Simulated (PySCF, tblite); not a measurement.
# CH9ClGe3O: geometry, infrared bands and NMR shifts

What infrared bands and NMR shifts should CH9ClGe3O (`[CH3][Ge@@]([Cl])([GeH3])[O][GeH3]`) show?

Computed with tblite 0.8.0 and PySCF 2.14.0, with density-fitted response routines of our own, on a single molecule in the gas phase. Atoms count from 0, in the outputs and in this text.

## 1. The molecule as given

15 atoms, charge 0, multiplicity 1; geometry from: force field or distance geometry start.

Bonds of the start (Å): C0–Ge1 1.95, Ge1–Cl2 2.16, Ge1–Ge3 2.40, Ge1–O4 1.81, O4–Ge5 1.80, C0–H6 1.10, C0–H7 1.12, C0–H8 1.11, Ge3–H9 1.54, Ge3–H10 1.56, Ge3–H11 1.55, Ge5–H12 1.56, Ge5–H13 1.56, Ge5–H14 1.55.

## 2. Geometry optimisation with GFN2-xTB

Job settings and geometry (Å):

```
{"job": {"kind": "relax", "xc": "GFN2-xTB", "basis": "xTB"}, "charge": 0, "multiplicity": 1}
C     -1.065100    -2.184900     0.306400
Ge    -0.123200    -0.603000    -0.323000
Cl     0.103500    -0.759600    -2.462400
Ge    -1.437700     1.323200     0.237400
O      1.486000    -0.571700     0.499000
Ge     2.292700     0.932900    -0.058000
H     -0.492700    -3.088500     0.045800
H     -1.197700    -2.119700     1.411600
H     -2.063600    -2.229200    -0.180400
H     -0.803300     2.579900    -0.377500
H     -1.495300     1.466000     1.785600
H     -2.874800     1.127800    -0.310000
H      1.632000     2.166900     0.623900
H      3.788900     0.887600     0.376200
H      2.245900     1.080400    -1.596500
```

On the command line:

```console
$ OMP_NUM_THREADS=1 python probes_run.py task.json out
```

The driver reads the jobs from task.json and runs them one after another.

Log:

```text
step      E/eV     max force
  0    -577.07536    1.171
  1    -577.16660    1.068
  2    -577.29915    0.790
  3    -577.33419    0.554
  4    -577.38024    0.344
  5    -577.39070    0.342
  6    -577.42778    0.408
  7    -577.43911    0.400
  8    -577.46196    0.340
  9    -577.47366    0.317
 10    -577.48698    0.343
 11    -577.49876    0.389
 12    -577.50984    0.322
 13    -577.51781    0.305
 14    -577.52384    0.192
 15    -577.52895    0.303
 16    -577.53527    0.355
 17    -577.54294    0.300
 18    -577.54999    0.220
 19    -577.55633    0.245
 20    -577.56331    0.288
 21    -577.56969    0.273
 22    -577.57547    0.239
 23    -577.58182    0.230
 24    -577.58838    0.294
 25    -577.59435    0.246
 26    -577.59892    0.153
 27    -577.60179    0.122
 28    -577.60439    0.148
 29    -577.60814    0.184
 30    -577.61283    0.188
 31    -577.61748    0.206
 32    -577.62091    0.170
 33    -577.62290    0.108
 34    -577.62417    0.081
 35    -577.62541    0.088
 36    -577.62666    0.123
 37    -577.62786    0.142
 38    -577.62893    0.099
 39    -577.63006    0.069
 40    -577.63136    0.087
 41    -577.63298    0.092
 42    -577.63417    0.071
 43    -577.63488    0.059
 44    -577.63534    0.054
 45    -577.63581    0.063
 46    -577.63637    0.062
 47    -577.63689    0.045
 48    -577.63725    0.037
 49    -577.63747    0.031
 50    -577.63761    0.029
 51    -577.63770    0.024
 52    -577.63779    0.025
 53    -577.63788    0.032
 54    -577.63796    0.027
 55    -577.63801    0.019
 56    -577.63806    0.022
 57    -577.63812    0.023
 58    -577.63820    0.031
 59    -577.63828    0.027
 60    -577.63833    0.014
 61    -577.63836    0.013
 62    -577.63838    0.015
 63    -577.63842    0.019
 64    -577.63846    0.019
 65    -577.63848    0.011
 66    -577.63850    0.007
```

The steps of the relaxation: (not every step is listed)

```
step  energy from step 0 (eV)  largest force (eV/Å)
   0                   0.0000                1.1710
   1                  -0.0912                1.0676
   2                  -0.2238                0.7903
   3                  -0.2588                0.5540
   4                  -0.3049                0.3442
   5                  -0.3153                0.3417
   6                  -0.3524                0.4080
   7                  -0.3637                0.4001
   8                  -0.3866                0.3402
  13                  -0.4425                0.3048
  18                  -0.4746                0.2199
  23                  -0.5065                0.2304
  28                  -0.5290                0.1475
  33                  -0.5475                0.1076
  38                  -0.5536                0.0991
  43                  -0.5595                0.0595
  48                  -0.5619                0.0369
  53                  -0.5625                0.0319
  58                  -0.5628                0.0311
  61                  -0.5630                0.0134
  62                  -0.5630                0.0152
  63                  -0.5631                0.0192
  64                  -0.5631                0.0187
  65                  -0.5631                0.0114
  66                  -0.5631                0.0073
```

Distances of close pairs at the start and the end, largest changes first:

```
   bond  before (Å)  after (Å)  change (Å)
 O4–Ge5       1.796      1.730      -0.065
Ge5–H13       1.559      1.496      -0.063
Ge3–H10       1.556      1.504      -0.052
Ge5–H12       1.557      1.506      -0.051
Ge3–H11       1.550      1.501      -0.050
 C0–Ge1       1.946      1.992      +0.047
Ge5–H14       1.546      1.500      -0.046
Ge1–Cl2       2.157      2.116      -0.042
```

The end geometry stands in the next job.

## 3. Infrared spectrum with GFN2-xTB

Job settings and geometry (Å):

```
{"job": {"kind": "ir", "xc": "GFN2-xTB", "basis": "xTB"}, "charge": 0, "multiplicity": 1}
C     -0.878724    -2.289186     0.385173
Ge    -0.433411    -0.550833    -0.480697
Cl    -0.451603    -0.832884    -2.577261
Ge    -1.646101     1.459254     0.136145
O      1.282820    -0.334611    -0.065019
Ge     2.474438     0.918281     0.001748
H     -0.137171    -3.028908     0.096282
H     -0.871938    -2.190518     1.466646
H     -1.859524    -2.628930     0.065145
H     -1.098219     2.705670    -0.500610
H     -1.638126     1.714962     1.617766
H     -3.090613     1.397617    -0.265438
H      1.921829     2.057472     0.817753
H      3.626919     0.242013     0.673376
H      2.795010     1.368590    -1.392921
```

Log:

```text
mode    cm-1     km/mol
  1      19.5      0.06
  2      22.3      1.18
  3      46.6      1.67
  4      65.3      0.09
  5      73.0      0.40
  6      78.7      1.17
  7     105.6      1.85
  8     133.0      2.55
  9     148.6     17.25
 10     179.2     15.12
 11     230.4      5.60
 12     339.4     43.27
 13     363.1     66.29
 14     381.2     14.79
 15     388.2      9.24
 16     541.7     34.15
 17     584.3     86.93
 18     597.5     92.96
 19     635.9    769.14
 20     732.3    604.75
 21     760.3     30.59
 22     771.9    156.53
 23     789.4     93.70
 24     796.3    182.39
 25     813.2    200.70
 26     843.0    127.02
 27     849.9    136.97
 28    1292.2      5.73
 29    1439.1      3.20
 30    1440.5      1.97
 31    1905.6     48.50
 32    1910.1    199.15
 33    1990.9    328.41
 34    2006.4    525.23
 35    2023.8    572.03
 36    2038.9    437.35
 37    3016.2      1.94
 38    3022.2     14.31
 39    3024.4     23.59
```

Which atoms move in the most intense modes:

```
cm⁻¹  km/mol                                 atoms
 636   769.1                     O4 59 %, H12 15 %
 732   604.8  H6 24 %, H7 15 %, H11 15 %, H10 14 %
 813   200.7                    H12 49 %, H14 47 %
1910   199.2          H12 58 %, H14 17 %, H13 11 %
1991   328.4                    H14 63 %, H12 26 %
2006   525.2                     H9 49 %, H10 46 %
2024   572.0           H11 71 %, H10 12 %, H9 11 %
2039   437.4                    H13 78 %, H14 14 %
```

## 4. Shielding tensors: PBE0/pcSseg-1

Settings changed since step 3:

```diff
@@ -1,2 +1,2 @@
-{"job": {"kind": "ir", "xc": "GFN2-xTB", "basis": "xTB"}, "charge": 0, "multiplicity": 1}
+{"job": {"kind": "nmr", "xc": "PBE0", "basis": "pcSseg-1"}, "charge": 0, "multiplicity": 1}
 C     -0.878724    -2.289186     0.385173
```

With the program's defaults for keys left out, this is: GIAO PBE0/pcSseg-1 NMR shielding, non-relativistic, gas phase.

Log:

```text
coarse grid: 61176 points
cycle   1  E = -6808.0129327135  dE = -1.552e+00  |g| = 1.708e+00  |ddm| = 3.813e+00
cycle   2  E = -6807.3795759747  dE =  6.334e-01  |g| = 2.411e+00  |ddm| = 2.497e+00
cycle   3  E = -6808.2114821579  dE = -8.319e-01  |g| = 6.120e-01  |ddm| = 2.106e+00
cycle   4  E = -6808.2795265076  dE = -6.804e-02  |g| = 1.162e-01  |ddm| = 4.812e-01
cycle   5  E = -6808.2810939453  dE = -1.567e-03  |g| = 2.991e-02  |ddm| = 1.107e-01
cycle   6  E = -6808.2812929692  dE = -1.990e-04  |g| = 1.050e-02  |ddm| = 3.908e-02
cycle   7  E = -6808.2813082301  dE = -1.526e-05  |g| = 1.860e-03  |ddm| = 7.233e-03
cycle   8  E = -6808.2813088563  dE = -6.262e-07  |g| = 4.108e-04  |ddm| = 2.038e-03
final grid: 121624 points
cycle   9  E = -6808.2813137867  dE = -3.964e-08  |g| = 4.308e-04  |ddm| = 1.273e-03
cycle  10  E = -6808.2813137665  dE =  2.022e-08  |g| = 5.465e-04  |ddm| = 6.825e-04
cycle  11  E = -6808.2813138132  dE = -4.670e-08  |g| = 1.219e-04  |ddm| = 4.217e-04
cycle  12  E = -6808.2813138156  dE = -2.437e-09  |g| = 1.470e-05  |ddm| = 9.257e-05
cycle  13  E = -6808.2813138156  dE = -2.274e-11  |g| = 3.395e-06  |ddm| = 1.247e-05
converged SCF energy = -6808.2813138156

GIAO shielding tensors (ppm)
atom      isotropic    diamagn.    paramagn.     s11        s22        s33       span
  0 C      171.426     252.301     -80.875    157.774    161.903    194.600     36.827
  1 Ge    1201.689    2756.549   -1554.860   1151.056   1223.989   1230.022     78.965
  2 Cl     875.776    1149.865    -274.089    728.681    919.748    978.899    250.218
  3 Ge    1674.533    2756.161   -1081.628   1633.313   1675.865   1714.420     81.106
  4 O      284.779     412.075    -127.296    168.199    329.240    356.898    188.699
  5 Ge    1412.113    2756.753   -1344.640   1291.996   1310.266   1634.077    342.081
  6 H       30.448      29.512       0.936     25.906     27.844     37.593     11.686
  7 H       30.780      31.071      -0.291     25.957     28.107     38.276     12.319
  8 H       30.920      28.880       2.039     26.219     28.040     38.501     12.282
  9 H       28.064      29.369      -1.305     21.199     23.502     39.492     18.293
 10 H       28.186      29.476      -1.290     21.407     22.802     40.351     18.944
 11 H       28.351      28.798      -0.447     21.354     22.911     40.789     19.435
 12 H       26.705      29.929      -3.224     18.927     24.698     36.490     17.562
 13 H       26.743      28.949      -2.206     19.248     22.272     38.708     19.459
 14 H       26.595      29.146      -2.551     19.211     23.351     37.223     18.012
```

It took 55 s on 1 thread of Arm Neoverse V2, shared host; peak memory 1 GiB.

Shifts follow as δ = σ(reference) − σ, with reference shieldings (ppm) from runs at the same level and on the same kind of geometry: ¹H TMS 31.72, ¹³C TMS 186.9, ¹⁷O H2O 336.1, ⁷³Ge GeMe4 1331, ³⁵Cl HCl 950. The references are single molecules in the gas phase, so shifts against H2O, NH3, PH3, H3PO4 or CFCl3 are not on the usual liquid scales and can be off by tens of ppm. Atoms listed in one row are averaged.

```
        atoms                               environment  σ (ppm)  δ (ppm)
           C0                methyl carbon bonded to Ge    171.4     15.5
H12, H13, H14       hydrogen on a germanium bonded to O    26.68     5.04
 H9, H10, H11      hydrogen on a germanium bonded to Ge    28.20     3.52
   H6, H7, H8  hydrogen on a methyl carbon bonded to Ge    30.72     1.00
          Ge1          germanium bonded to C, Cl, Ge, O     1202      129
          Ge5                germanium bonded to O, 3 H     1412      -81
          Ge3               germanium bonded to Ge, 3 H     1675     -344
          Cl2                     chlorine bonded to Ge      876       74
           O4                     oxygen bonded to 2 Ge    284.8     51.3
```

Charges from the same density, by scheme (e):

```
atoms  Mulliken    IAO  Hirshfeld  ESP fit
   C0     -0.53  -0.67      -0.20    -0.64
  Ge1      0.86   0.92       0.39     0.56
  Cl2     -0.34  -0.32      -0.17    -0.22
  Ge3     -0.02   0.17       0.21     0.00
   O4     -0.93  -0.83      -0.35    -0.44
  Ge5      0.56   0.75       0.38     0.42
```

Mayer bond orders: C0–Ge1 1.02, Ge1–Cl2 0.93, Ge1–Ge3 0.89, Ge1–O4 0.78, O4–Ge5 0.81.

## 5. Summary of results

```
                                                              quantity                 value
                             strongest single infrared mode (GFN2-xTB)  636 cm⁻¹, 769 km/mol
                                          zero-point energy (GFN2-xTB)         52.0 kcal/mol
                                ¹³C shifts against TMS (PBE0/pcSseg-1)              15.5 ppm
¹H shifts against TMS (PBE0/pcSseg-1, means over atoms taken as alike)  5.04, 3.52, 1.00 ppm
                             ⁷³Ge shifts against GeMe4 (PBE0/pcSseg-1)    129, -81, -344 ppm
                               ³⁵Cl shifts against HCl (PBE0/pcSseg-1)                74 ppm
                                ¹⁷O shifts against H2O (PBE0/pcSseg-1)              51.3 ppm
```

In words: Over 66 steps the energy fell by 0.563 eV; of the close pairs, O4–Ge5 changed most, 1.796 to 1.730 Å. All 39 modes are real, so the xTB geometry is a minimum. The strongest single mode, at 636 cm⁻¹, moves mainly O4. Unscaled tight-binding wavenumbers are off by several per cent, some by more. Its intensities can rank the bands wrongly. At PBE0/pcSseg-1: The widest tensor belongs to Ge5: span 342 ppm, with a paramagnetic part of -1345 ppm. Spin-orbit coupling is left out, which matters for shieldings and couplings at and beside the heavy atoms.
